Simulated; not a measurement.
# In2O: phonon spectrum, part 3 of 4

This session takes In2O and sets out to find the equilibrium cell, compute its response, tighten the relaxation for response calculations and test dynamical stability over the zone.

DFT PBE, scalar-relativistic, plane waves, PAW. Earlier steps stand in the parts before. The cell was made up by rule, so the compound may not exist in this form.

## 5. Tight relaxation for the response runs, with the smearing for a metal

Response runs need a geometry at rest under their own mesh and occupations; hence this stricter relaxation.

Input file input.yaml:

```yaml
crystal:
  lattice:
    - [0.0, 3.2071080682, 3.2071080682]
    - [3.2071080682, 0.0, 3.2071080682]
    - [3.2071080682, 3.2071080682, 0.0]
  atoms:
    - { symbol: In, position: [0.25, 0.25, 0.25] }
    - { symbol: In, position: [0.75, 0.75, 0.75] }
    - { symbol: O, position: [0.0, 0.0, 0.0] }
basis:
  ecutwfc: 420
kpoints:
  mp_grid: { grid: [12, 12, 12] }
hamiltonian:
  xc: pbe
scf:
  occupations: { method: fermi_dirac, width: 0.15 }
output:
  forces: true
  stress: true
  eigenvalues: true
relax:
  adjacent_minimum: "off"
  f_tol: 0.001
  max_steps: 60
  cell: { stress_tol: 0.01 }
```

Command:

```bash
dft run input.yaml --threads 2 --pin off --max-ram 6144MiB --backend cpu --events-out ev --progress --plain --runs-dir out
```

The program printed:

```text
Warning: RAYON_NUM_THREADS=2 ignored (pool sized by the plan → 2); use --threads N
Engine: dft, x86_64-unknown-linux-gnu
Pseudopotentials: kind: paw
Pseudopotential: In, paw, valence charge 13, recommended cutoff 420 eV (normal), In.paw
Pseudopotential: O, paw, valence charge 6, recommended cutoff 420 eV (normal), O.paw
Functional definition: PBE
  parameter kappa = 0.804
  parameter beta = 0.06672455060314922
  exchange = pbe_x(kappa = kappa, mu = beta*pi^2/3)
  correlation = pbe_c(beta = beta)
Crystal: 3 atoms, lattice volume = 65.974 Å³
Basis set: ecut = 420 eV, 1243 PW (Γ), exchange–correlation on 64×64×64 points (8 copies of the dense FFT grid, shifted against one another)
Bands: 20, of which v1, the nominal top of the filled ones, is band 16 counted from 1 (15 counted from 0)
Symmetry: 48 space group operations
Space group: Fm-3m (ITA 225), of the structure as read, at distance tolerance 4.0e-5 Å
k-points: 72 of 1728
Non-local potential: In, projectors of the file, l = 0: 2, l = 1: 2, l = 2: 2, l = 3: 2
Non-local potential: O, projectors of the file, l = 0: 2, l = 1: 2, l = 2: 1
PAW form: soft (Blöchl's): semilocal exchange-correlation on the pseudo side does not see the compensation charge
PAW one-centre angular grid: In, 590 points (default); XC on 64 Gauss nodes
PAW one-centre angular grid: O, 110 points (default); XC on 64 Gauss nodes
Initial density: superposition of atomic densities (neutral atoms: chi_scale 0, normalization atom), corrected by the library's trained network
Initial wavefunctions: pseudopotential atomic-orbital guess
Functional: x = pbe(κ = 0.804, μ = 0.2195149727645171), c = pbe(β = 0.06672455060314922)
SCF iter   1: F=—  HF=-11761.173709 eV  |F-HF|=—  |Δ(HF+E_count)|=         —  Δρ=3.20e-3  dr2=1.06e-2  ethr=1.77e-3  ⟨swp⟩=5.3  Hψ=6552  notcnv=0
preconditioner: auto → LDOS  [metal: Δε(μ)=0.030 eV  Ē_g=14.121 eV  σ=0.150 eV  W_gap=0.05  n_scr=14 (ndim 8)  ℏωp=25.9 eV  f_vac=0.011  D(μ)=1.26/eV (n_scr^D=8)  β→1.0]
SCF iter   2: F=—  HF=-11761.171357 eV  |F-HF|=—  |Δ(HF+E_count)|=   2.35e-3  Δρ=1.23e-3  dr2=5.76e-4  ethr=3.31e-5  ⟨swp⟩=2.4  Hψ=3071  notcnv=0
SCF iter   3: F=—  HF=-11761.171348 eV  |F-HF|=—  |Δ(HF+E_count)|=   9.52e-6  Δρ=5.34e-4  dr2=1.67e-4  ethr=1.80e-6  ⟨swp⟩=2.0  Hψ=2526  notcnv=0
SCF iter   4: F=—  HF=-11761.171282 eV  |F-HF|=—  |Δ(HF+E_count)|=   6.56e-5  Δρ=1.49e-4  dr2=1.10e-5  ethr=5.21e-7  ⟨swp⟩=2.0  Hψ=2306  notcnv=0
SCF iter   5: F=—  HF=-11761.171284 eV  |F-HF|=—  |Δ(HF+E_count)|=   1.99e-6  Δρ=3.83e-5  dr2=1.04e-6  ethr=3.42e-8  ⟨swp⟩=2.0  Hψ=1684  notcnv=0
SCF iter   6: F=-11761.171284 eV  HF=-11761.171284 eV  |F-HF|=5.28e-8  |Δ(HF+E_count)|=   1.57e-7  Δρ=1.03e-5  dr2=6.81e-8  ethr=3.13e-10  ⟨swp⟩=4.4  Hψ=7816  notcnv=0
SCF 1 converged in 6 iterations: F = -11761.171284 eV  dr2 = 6.81e-8
relax step   1: F+E_penalty+E_count = -11761.17128368 eV  Δ(F+E_penalty+E_count) = +0.000e0 eV  max|allowed force component| = 7.710e-17 eV/Å  Δτ_max = 0.0000 Å  P = -0.128 GPa  Ω = 65.974 Å³  (6 SCF iters, dr2 threshold 1.00e-7 eV, accepted)
Crystal: 3 atoms, lattice volume = 65.635 Å³
Initial density: handed on by an earlier stage of this run
Initial wavefunctions: those handed on with the density
iter 1 solved again at ethr=2.91e-7 eV; its pass at ethr=3.10e-3 eV (dr2=9.31e-5 eV) is discarded
SCF iter   1: F=—  HF=-11761.171819 eV  |F-HF|=—  |Δ(HF+E_count)|=         —  Δρ=2.27e-4  dr2=5.94e-5  ethr=2.91e-7  ⟨swp⟩=2.1  Hψ=7627  notcnv=0
preconditioner: auto → LDOS  [metal: Δε(μ)=0.037 eV  Ē_g=14.127 eV  σ=0.150 eV  W_gap=0.06  n_scr=14 (ndim 8)  ℏωp=25.9 eV  f_vac=0.020  D(μ)=1.24/eV (n_scr^D=8)  β→1.0]
SCF iter   2: F=—  HF=-11761.171810 eV  |F-HF|=—  |Δ(HF+E_count)|=   8.85e-6  Δρ=2.17e-5  dr2=2.84e-7  ethr=1.85e-7  ⟨swp⟩=1.6  Hψ=1516  notcnv=0
SCF iter   3: F=—  HF=-11761.171811 eV  |F-HF|=—  |Δ(HF+E_count)|=   9.52e-7  Δρ=1.64e-5  dr2=1.18e-7  ethr=1.29e-10  ⟨swp⟩=7.0  Hψ=7259  notcnv=0
SCF iter   4: F=-11761.171811 eV  HF=-11761.171811 eV  |F-HF|=1.87e-8  |Δ(HF+E_count)|=   4.32e-8  Δρ=5.58e-6  dr2=1.81e-8  ethr=1.29e-10  ⟨swp⟩=3.0  Hψ=5789  notcnv=0
SCF 2 converged in 4 iterations: F = -11761.171811 eV  dr2 = 1.81e-8
relax step   2: F+E_penalty+E_count = -11761.17181055 eV  Δ(F+E_penalty+E_count) = -5.269e-4 eV  max|allowed force component| = 6.785e-17 eV/Å  Δτ_max = 0.0000 Å  P = +0.103 GPa  Ω = 65.635 Å³  energy of the carried Pulay correction = +4.983e-4 eV  (4 SCF iters, dr2 threshold 4.12e-8 eV, accepted)
Crystal: 3 atoms, lattice volume = 65.786 Å³
iter 1 solved again at ethr=4.91e-8 eV; its pass at ethr=3.10e-3 eV (dr2=1.57e-5 eV) is discarded
SCF iter   1: F=—  HF=-11761.171639 eV  |F-HF|=—  |Δ(HF+E_count)|=         —  Δρ=9.72e-5  dr2=1.09e-5  ethr=4.91e-8  ⟨swp⟩=2.1  Hψ=7633  notcnv=0
preconditioner: auto → LDOS  [metal: Δε(μ)=0.036 eV  Ē_g=14.119 eV  σ=0.150 eV  W_gap=0.06  n_scr=14 (ndim 8)  ℏωp=25.9 eV  f_vac=0.020  D(μ)=1.23/eV (n_scr^D=8)  β→1.0]
SCF iter   2: F=—  HF=-11761.171637 eV  |F-HF|=—  |Δ(HF+E_count)|=   2.64e-6  Δρ=1.32e-5  dr2=1.28e-7  ethr=3.42e-8  ⟨swp⟩=1.5  Hψ=1514  notcnv=0
SCF iter   3: F=—  HF=-11761.171637 eV  |F-HF|=—  |Δ(HF+E_count)|=   6.58e-9  Δρ=1.52e-5  dr2=1.09e-7  ethr=8.31e-11  ⟨swp⟩=6.1  Hψ=6997  notcnv=0
SCF iter   4: F=-11761.171637 eV  HF=-11761.171637 eV  |F-HF|=1.17e-8  |Δ(HF+E_count)|=   4.59e-8  Δρ=4.65e-6  dr2=1.08e-8  ethr=8.31e-11  ⟨swp⟩=3.4  Hψ=5451  notcnv=0
SCF 3 converged in 4 iterations: F = -11761.171637 eV  dr2 = 1.08e-8
relax step   3: F+E_penalty+E_count = -11761.17163666 eV  Δ(F+E_penalty+E_count) = +1.739e-4 eV  max|allowed force component| = 8.404e-17 eV/Å  Δτ_max = 0.0000 Å  P = -0.001 GPa  Ω = 65.786 Å³  energy of the carried Pulay correction = +2.767e-4 eV  (4 SCF iters, dr2 threshold 2.66e-8 eV, accepted)
Initial wavefunctions: pseudopotential atomic-orbital guess (no wavefunctions were taken with the density)
iter 1 solved again at ethr=1.11e-7 eV; its pass at ethr=3.10e-3 eV (dr2=3.55e-5 eV) is discarded
SCF iter   1: F=—  HF=-11761.171353 eV  |F-HF|=—  |Δ(HF+E_count)|=         —  Δρ=1.59e-5  dr2=4.29e-8  ethr=1.11e-7  ⟨swp⟩=2.7  Hψ=10269  notcnv=0
SCF iter   2: F=—  HF=-11761.171355 eV  |F-HF|=—  |Δ(HF+E_count)|=   1.71e-6  Δρ=9.19e-6  dr2=4.76e-8  ethr=1.34e-10  ⟨swp⟩=2.2  Hψ=2649  notcnv=0
SCF iter   3: F=—  HF=-11761.171355 eV  |F-HF|=—  |Δ(HF+E_count)|=   1.12e-8  Δρ=1.77e-6  dr2=1.58e-9  ethr=1.34e-10  ⟨swp⟩=2.1  Hψ=2487  notcnv=0
SCF iter   4: F=—  HF=-11761.171355 eV  |F-HF|=—  |Δ(HF+E_count)|=  2.00e-10  Δρ=6.07e-7  dr2=1.97e-10  ethr=4.92e-12  ⟨swp⟩=2.0  Hψ=2522  notcnv=0
SCF iter   5: F=-11761.171355 eV  HF=-11761.171355 eV  |F-HF|=3.64e-12  |Δ(HF+E_count)|=  1.00e-10  Δρ=5.37e-8  dr2=1.09e-12  ethr=1.00e-12  ⟨swp⟩=5.0  Hψ=7839  notcnv=0
SCF 4 converged in 5 iterations: F = -11761.171355 eV  dr2 = 1.09e-12
relax step   4: F+E_penalty+E_count = -11761.17135493 eV  Δ(F+E_penalty+E_count) = +2.817e-4 eV  max|allowed force component| = 8.943e-17 eV/Å  Δτ_max = 0.0000 Å  P = -0.007 GPa  Ω = 65.786 Å³  stress off target by 6.56e-3 GPa  SCF on the basis re-selected at this cell (its energy is not comparable with the rows above)  (5 SCF iters)
basis re-selected at this cell: Δ(F+E_penalty+E_count) = +2.817e-4 eV, ΔP = -0.006 GPa vs the last step (what re-selecting the basis moved, of the pressure what is left beyond the Pulay correction that the steps carried, after the strain that the cell walked since its last selection, with what the two solves' SCF thresholds leave and, on support functions, any second-order correction that the steps lacked; it is no measure of the basis error at this ecutwfc). This SCF's stress stands 6.56e-3 GPa from its target on what of the cell is left free (relax.cell.stress_tol is 1.00e-2 GPa) and its largest allowed force component is 8.94e-17 eV/Å (relax.f_tol is 1.00e-3 eV/Å): within both
SCF converged after 5 iterations
Free energy (F): -11761.171355 eV
Harris-Foulkes:  -11761.171355 eV  (|F-HF|=3.64e-12)
Internal energy: -11761.076068 eV  (E = F + TS)
E sigma→0 (E₀):  -11761.123711 eV
Entropy (-TS):   -0.095287 eV (-31.762 meV/atom)
Fermi energy:    8.344708 eV
--- Per-component energies (eV) ---
  E_band       = -85.304112
  E_kinetic    = 651.360434
  E_local      = -2618.907301  (includes V_loc(G=0)·N_el)
  E_nonlocal   = 780.376755
  E_hartree    = 1011.218041
  E_xc         = -505.199602
  E_vxc        = -292.894647  (∫ρ·V_xc dr)
  E_paw        = -8458.385100  (= ΣΔE_a)
  E_vpaw       = -627.677730  (= ΣTr[D̂ρ^β])
  E_aug_tail   = 0.002321  (compensation charges beyond the density's cutoff)
  E_ewald      = -2621.541616
  E_smearing   = -0.095287  (= −TS)
  E_closure    = 0.000000  (closes the sum)
  Σ components = -11761.171355   (vs F -11761.171355, Δ=0.00e0)
--- Forces (eV/Å), atoms counted from 1 ---
  atom   1  In    -0.00000000    -0.00000000    -0.00000000
  atom   2  In     0.00000000     0.00000000     0.00000000
  atom   3  O     -0.00000000    -0.00000000     0.00000000
  max |Σ_I F_I| component: 9.25e-18 eV/Å
--- Stress (GPa, compression-positive) ---
       -0.006558       0.000000       0.000000
        0.000000      -0.006558       0.000000
        0.000000       0.000000      -0.006558
  P = ⅓ Tr σ = -0.0066 GPa (-0.066 kbar)
--- Band table (eV; the first three rows and the last of 72) ---
  k-point 0: bands = ["-8.6715", "-6.3149", "-6.3149", "-6.1352", "-6.1352", "-6.1352", "-5.8145", "-5.8145", "-5.8145", "-5.6702", "-5.6702", "1.4567", "5.8894", "5.8894", "5.8894", "9.8540", "10.2307", "10.2307", "10.2307", "14.9927"]
  k-point 1: bands = ["-8.6690", "-6.3050", "-6.3050", "-6.1288", "-6.1288", "-6.1211", "-5.8196", "-5.8190", "-5.8190", "-5.6822", "-5.6822", "1.4757", "5.8615", "5.8621", "5.8621", "8.9416", "10.3026", "10.3026", "11.2060", "14.7381"]
  k-point 2: bands = ["-8.6623", "-6.2756", "-6.2756", "-6.1102", "-6.1102", "-6.0822", "-5.8327", "-5.8322", "-5.8322", "-5.7170", "-5.7170", "1.5347", "5.6911", "5.7923", "5.7923", "8.1718", "10.4924", "10.4924", "12.0919", "14.2681"]
  k-point 71: bands = ["-8.6300", "-6.1771", "-6.1771", "-6.0582", "-5.9434", "-5.9434", "-5.8679", "-5.8673", "-5.8671", "-5.8467", "-5.8467", "3.0187", "3.0187", "4.4674", "7.8563", "7.8563", "8.3940", "8.7947", "13.0207", "13.0207"]
--- Relaxed structure (3 steps of the walk, 3 accepted, 1 SCFs on fresh bases) ---
  F+E_penalty+E_count = -11761.17135493 eV   max|allowed force component| = 8.943e-17 eV/Å   (the final SCF, on the basis selected at the relaxed cell)
  cell:  # Å, volume = 65.7857 Å³
    - [3.8215290246716924e-34, 3.204058597600023, 3.204058597600023]
    - [3.204058597600023, 3.1846075205597437e-34, 3.204058597600023]
    - [3.204058597600023, 3.204058597600023, 5.477524935362759e-34]
  atoms:
    - { symbol: In, position: [0.25, 0.25, 0.25] }
    - { symbol: In, position: [0.75, 0.75, 0.75] }
    - { symbol: O, position: [1.0321944889098469e-33, -9.524380337796985e-34, -9.225163310053815e-34] }
```

Run time: 17 s. Hardware: 2 threads of Oxide Virtual Turin-like (Zen 5), shared host; peak memory 0.43 GiB.

Relaxation path:

| step | E - E(step 1) (eV/cell) | largest force component (eV/Å) | pressure (GPa) | volume (Å³) |
| --- | --- | --- | --- | --- |
| 1 | 0.0000 | 0.0000 | -0.13 | 65.97 |
| 2 | -0.0005 | 0.0000 | 0.10 | 65.64 |
| 3 | -0.0004 | 0.0000 | 0.00 | 65.79 |
| 4 | -0.0001 | 0.0000 | -0.01 | 65.79 |

Step 1 is the start. Step 4 repeats the geometry before it on a plane-wave basis chosen anew for that cell, so its energy need not be comparable with the rows above.

Lengths and angles in the start's conventional setting:

|  | before | after | change |
| --- | --- | --- | --- |
| a (Å) | 6.414 | 6.408 | -0.1 % |
| b (Å) | 6.414 | 6.408 | -0.1 % |
| c (Å) | 6.414 | 6.408 | -0.1 % |
| volume (Å³/atom) | 21.99 | 21.93 | -0.3 % |
| shortest distance (Å) | 2.777 | 2.775 | -0.1 % |
| space group (0.01 Å) | Fm-3m | Fm-3m | same |

Forces and stress were held to the start's 48 operations: a distortion of lower symmetry was not tested.

(Part 3 of 4 ends here.)
